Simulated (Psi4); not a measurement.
# CHBFO+ (SMILES [O+]#CBF): SVWN5/def2-SVPD, part 2 of 2

Psi4 1.11. The steps go on from the part before.

## (3) Doublet neutral CHBFO: a single-point energy at USVWN5/def2-SVPD

job.inp

```
memory 1.6 GB

molecule {
  0 2
  O      0.493970    -1.218080     1.588380
  C      0.146750    -0.620160     0.729320
  B     -0.132910     0.380610    -0.483230
  F     -1.214410     0.281190    -1.136490
  H      0.706590     1.176430    -0.697970
  symmetry c1
  no_reorient
  no_com
}

set {
  basis def2-SVPD
  reference uks
  puream true
  e_convergence 1e-09
  d_convergence 1e-08
  scf_type pk
  dft_radial_points 99
  dft_spherical_points 590
  maxiter 200
}

energy("scf", dft_functional={"name": "SVWN5", "x_functionals": {"LDA_X": {}}, "c_functionals": {"LDA_C_VWN": {}}})
```

Command:

```bash
$ psi4 -i job.inp -o job.out -n 1
```

job.out:

```text
Psi4 1.11 release

  Memory set to   1.490 GiB by Python driver.

   => Loading Basis Set <=

    Name: DEF2-SVPD
    Role: ORBITAL
    Keyword: BASIS

         ---------------------------------------------------------
                                   SCF
                              UKS Reference
                        1 Threads,   1525 MiB Core
         ---------------------------------------------------------

  ==> Geometry <==

    Molecular point group: c1
    Full point group: C1

    Geometry (in Angstrom), charge = 0, multiplicity = 2:

       Center              X                  Y                   Z               Mass
    ------------   -----------------  -----------------  -----------------  -----------------
         O            0.493970000000    -1.218080000000     1.588380000000    15.994914619570
         C            0.146750000000    -0.620160000000     0.729320000000    12.000000000000
         B           -0.132910000000     0.380610000000    -0.483230000000    11.009305360000
         F           -1.214410000000     0.281190000000    -1.136490000000    18.998403162730
         H            0.706590000000     1.176430000000    -0.697970000000     1.007825032230

  Running in c1 symmetry.

  Rotational constants: A =      1.04126  B =      0.13610  C =      0.12037 [cm^-1]
  Rotational constants: A =  31216.18065  B =   4080.08903  C =   3608.45866 [MHz]
  Nuclear repulsion =   88.964122946077723

  Charge       = 0
  Multiplicity = 2
  Electrons    = 29
  Nalpha       = 15
  Nbeta        = 14

  ==> Algorithm <==

  SCF Algorithm Type is PK.
  DIIS enabled.
  MOM disabled.
  Fractional occupation disabled.
  Guess Type is SAD.
  Energy threshold   = 1.00e-09
  Density threshold  = 1.00e-08
  Integral threshold = 1.00e-12

  ==> Primary Basis <==

  Basis Set: DEF2-SVPD
    Blend: DEF2-SVPD
    Number of shells: 38
    Number of basis functions: 94
    Number of Cartesian functions: 102
    Spherical Harmonics?: true
    Max angular momentum: 2

  ==> DFT Potential <==

   => LibXC <=

    Version 7.1.2

   => Composite Functional: SVWN5 <=

    Slater exchange
    Vosko, Wilk & Nusair (VWN5)

    Deriv               =              1
    GGA                 =          FALSE
    Meta                =          FALSE

    Exchange Hybrid     =          FALSE
    MP2 Hybrid          =          FALSE

   => Exchange Functionals <=

    1.0000         XC_LDA_X

   => Correlation Functionals <=

    1.0000     XC_LDA_C_VWN

   => LibXC Density Thresholds  <==

    XC_LDA_C_VWN:  1.00E-15
    XC_LDA_X:  1.00E-15

   => Molecular Quadrature <=

    Radial Scheme          =       TREUTLER
    Pruning Scheme         =           NONE
    Nuclear Scheme         =       TREUTLER

    Blocking Scheme        =         OCTREE
    BS radius alpha        =              1
    Pruning alpha          =              1
    Radial Points          =             99
    Spherical Points       =            590
    Total Points           =         283456
    Total Blocks           =           2105
    Max Points             =            256
    Max Functions          =             93
    Weights Tolerance      =       1.00E-15

  ==> Integral Setup <==

  Using in-core PK algorithm.
   Calculation information:
      Number of atoms:                   5
      Number of AO shells:              38
      Number of primitives:             64
      Number of atomic orbitals:       102
      Number of basis functions:        94

      Integral cutoff                 1.00e-12
      Number of threads:                 1

  Performing in-core PK
  Using 19940690 doubles for integral storage.
  We computed 266118 shell quartets total.
  Whereas there are 274911 unique shell quartets.

  ==> DiskJK: Disk-Based J/K Matrices <==

    J tasked:                  Yes
    K tasked:                   No
    wK tasked:                  No
    Memory [MiB]:              970
    Schwarz Cutoff:          1E-12

  Cached 100.0% of DFT collocation blocks in 0.169 [GiB].

  Minimum eigenvalue in the overlap matrix is 1.8018373955E-04.
  Reciprocal condition number of the overlap matrix is 2.4516380768E-05.
    Using symmetric orthogonalization.

  ==> Pre-Iterations <==

  SCF Guess: Superposition of Atomic Densities via on-the-fly atomic UHF (no occupation information).

   -------------------------
    Irrep   Nso     Nmo
   -------------------------
     A         94      94
   -------------------------
    Total      94      94
   -------------------------

  ==> Iterations <==

                        Total Energy        Delta E     RMS |[F,P]|

   @UKS iter SAD:  -236.29314880386008   -2.36293e+02   0.00000e+00
   @UKS iter   1:  -236.50729814961952   -2.14149e-01   6.03356e-03 DIIS/ADIIS
   @UKS iter   2:  -236.40603983056656    1.01258e-01   8.77563e-03 DIIS/ADIIS
   @UKS iter   3:  -236.61011772645503   -2.04078e-01   3.29769e-03 DIIS/ADIIS
   @UKS iter   4:  -236.65033207487713   -4.02143e-02   7.66296e-04 DIIS/ADIIS
   @UKS iter   5:  -236.65200261321672   -1.67054e-03   2.71843e-04 DIIS/ADIIS
   @UKS iter   6:  -236.65223695856238   -2.34345e-04   4.44834e-05 DIIS
   @UKS iter   7:  -236.65224641423677   -9.45567e-06   2.42703e-05 DIIS
   @UKS iter   8:  -236.65224968031441   -3.26608e-06   3.36785e-06 DIIS
   @UKS iter   9:  -236.65224973369891   -5.33845e-08   5.54802e-07 DIIS
   @UKS iter  10:  -236.65224973580138   -2.10247e-09   1.85308e-07 DIIS
   @UKS iter  11:  -236.65224973602949   -2.28113e-10   6.53841e-08 DIIS
   @UKS iter  12:  -236.65224973605328   -2.37890e-11   8.47021e-09 DIIS
  Energy and wave function converged.

  ==> Post-Iterations <==

   Electrons on quadrature grid:
      Nalpha   =   14.9999998500 ; deviation = -1.500e-07
      Nbeta    =   13.9999998726 ; deviation = -1.274e-07
      Ntotal   =   28.9999997226 ; deviation = -2.774e-07

   @Spin Contamination Metric:   7.980283906E-04
   @S^2 Expected:                7.500000000E-01
   @S^2 Observed:                7.507980284E-01
   @S   Expected:                5.000000000E-01
   @S   Observed:                5.000000000E-01

    Orbital Energies [Eh]
    ---------------------

    Alpha Occupied:

       1A    -24.124979     2A    -18.724731     3A     -9.918585
       4A     -6.496239     5A     -1.121678     6A     -1.085395
       7A     -0.574615     8A     -0.510154     9A     -0.483211
      10A     -0.471932    11A     -0.468431    12A     -0.435083
      13A     -0.433968    14A     -0.325853    15A     -0.167143

    Alpha Virtual:

      16A     -0.113408    17A     -0.010463    18A      0.005645
      19A      0.033089    20A      0.053105    21A      0.083936
      22A      0.085581    23A      0.098332    24A      0.114592
      25A      0.129023    26A      0.131910    27A      0.150775
      28A      0.183624    29A      0.200372    30A      0.207581
      31A      0.211167    32A      0.232885    33A      0.259959
      34A      0.273264    35A      0.280026    36A      0.288499
      37A      0.300955    38A      0.327548    39A      0.334628
      40A      0.380255    41A      0.399550    42A      0.420438
      43A      0.443849    44A      0.459722    45A      0.474605
      46A      0.490786    47A      0.495822    48A      0.525262
      49A      0.537360    50A      0.590390    51A      0.606617
      52A      0.647802    53A      0.662989    54A      0.675160
      55A      0.675952    56A      0.702187    57A      0.775479
      58A      0.780445    59A      0.841509    60A      0.865383
      61A      0.881535    62A      0.957123    63A      1.078336
      64A      1.155724    65A      1.198152    66A      1.301867
      67A      1.366831    68A      1.406088    69A      1.408775
      70A      1.459765    71A      1.483230    72A      1.509480
      73A      1.604616    74A      1.653040    75A      1.669571
      76A      1.712415    77A      1.840790    78A      1.842856
      79A      1.906218    80A      1.909194    81A      1.963199
      82A      2.180901    83A      2.576243    84A      2.683039
      85A      2.693392    86A      2.799808    87A      3.147781
      88A      3.156102    89A      3.223132    90A      3.242799
      91A      3.319846    92A      3.542031    93A      3.759757
      94A      3.819404

    Beta Occupied:

       1A    -24.122578     2A    -18.718703     3A     -9.913990
       4A     -6.491902     5A     -1.117408     6A     -1.076528
       7A     -0.557396     8A     -0.503647     9A     -0.474187
      10A     -0.465443    11A     -0.448239    12A     -0.428673
      13A     -0.424677    14A     -0.319749

    Beta Virtual:

      15A     -0.136178    16A     -0.103804    17A      0.010569
      18A      0.014311    19A      0.037055    20A      0.056721
      21A      0.089128    22A      0.092773    23A      0.099762
      24A      0.117441    25A      0.138446    26A      0.139595
      27A      0.154764    28A      0.185437    29A      0.207558
      30A      0.214489    31A      0.217983    32A      0.237988
      33A      0.266749    34A      0.276694    35A      0.284926
      36A      0.293480    37A      0.307631    38A      0.333665
      39A      0.343407    40A      0.389377    41A      0.403786
      42A      0.423492    43A      0.452378    44A      0.462764
      45A      0.478152    46A      0.494090    47A      0.503476
      48A      0.530371    49A      0.546991    50A      0.595370
      51A      0.611197    52A      0.653797    53A      0.674363
      54A      0.683937    55A      0.689347    56A      0.707888
      57A      0.782827    58A      0.786747    59A      0.846106
      60A      0.873801    61A      0.887506    62A      0.962776
      63A      1.091161    64A      1.169449    65A      1.217344
      66A      1.311376    67A      1.375125    68A      1.411577
      69A      1.422653    70A      1.471539    71A      1.495938
      72A      1.519460    73A      1.609844    74A      1.671525
      75A      1.686599    76A      1.715366    77A      1.847850
      78A      1.857678    79A      1.912231    80A      1.920439
      81A      1.969251    82A      2.187814    83A      2.579825
      84A      2.697618    85A      2.707625    86A      2.811968
      87A      3.161459    88A      3.162893    89A      3.231503
      90A      3.247737    91A      3.327167    92A      3.546090
      93A      3.768549    94A      3.823867

    Final Occupation by Irrep:
              A
    DOCC [    14 ]
    SOCC [     1 ]
    NA   [    15 ]
    NB   [    14 ]

  @UKS Final Energy:  -236.65224973605328

   => Energetics <=

    Nuclear Repulsion Energy =             88.9641229460777225
    One-Electron Energy =                -502.4035494794503620
    Two-Electron Energy =                 203.7853106454903980
    DFT Exchange-Correlation Energy =     -26.9981338481710473
    Empirical Dispersion Energy =           0.0000000000000000
    VV10 Nonlocal Energy =                  0.0000000000000000
    Total Energy =                       -236.6522497360532782

  UHF NO Occupations:
  HONO-2 :   13  A 1.9999435
  HONO-1 :   14  A 1.9998102
  HONO-0 :   15  A 1.0000000
  LUNO+0 :   16  A 0.0001898
  LUNO+1 :   17  A 0.0000565
  LUNO+2 :   18  A 0.0000522
  LUNO+3 :   19  A 0.0000515

Computation Completed

Properties will be evaluated at   0.000000,   0.000000,   0.000000 [a0]

Properties computed using the SCF density matrix

 Multipole Moments:

 ------------------------------------------------------------------------------------
     Multipole            Electronic (a.u.)      Nuclear  (a.u.)        Total (a.u.)
 ------------------------------------------------------------------------------------

 L = 1.  Multiply by 2.5417464519 to convert [e a0] to [Debye]
 Dipole X            :         11.5820504          -11.4430287            0.1390217
 Dipole Y            :         14.7916258          -14.8445735           -0.0529477
 Dipole Z            :         -6.9185013            7.0683883            0.1498870
 Magnitude           :                                                    0.2111791

 ------------------------------------------------------------------------------------

	total time  =         31 seconds =       0.52 minutes

    Psi4 run time: 0:00:30.82
```

It took 35 s on 1 thread of Intel Xeon Platinum 8488C (Sapphire Rapids), shared host; peak memory 0.54 GiB.

## (4) Summary of results

What follows sums up all 2 parts.

Level: SVWN5/def2-SVPD.

| quantity | value |
| --- | --- |
| singlet CHBFO+: total energy | -236.34699 Eh |
| singlet CHBFO+: HOMO energy | -16.02 eV |
| singlet CHBFO+: LUMO energy | -12.14 eV |
| singlet CHBFO+: HOMO–LUMO gap | 3.87 eV |
| singlet CHBFO+: largest force on an atom | 2.338 eV/Å |
| doublet neutral CHBFO: total energy | -236.65225 Eh |
| doublet neutral CHBFO: dipole moment | 0.54 D |
| doublet neutral CHBFO: HOMO energy (highest over α and β) | -4.55 eV |
| doublet neutral CHBFO: LUMO energy (lowest over α and β) | -3.71 eV |
| doublet neutral CHBFO: ⟨S²⟩ | 0.751 |
| vertical electron affinity (to the doublet neutral) | 8.306 eV |

What this shows: At fixed nuclei the extra electron is bound by 8.31 eV (801 kJ/mol). The largest force (singlet CHBFO+) is 2.34 eV/Å: the shape isn't a stationary point for this species at this level.
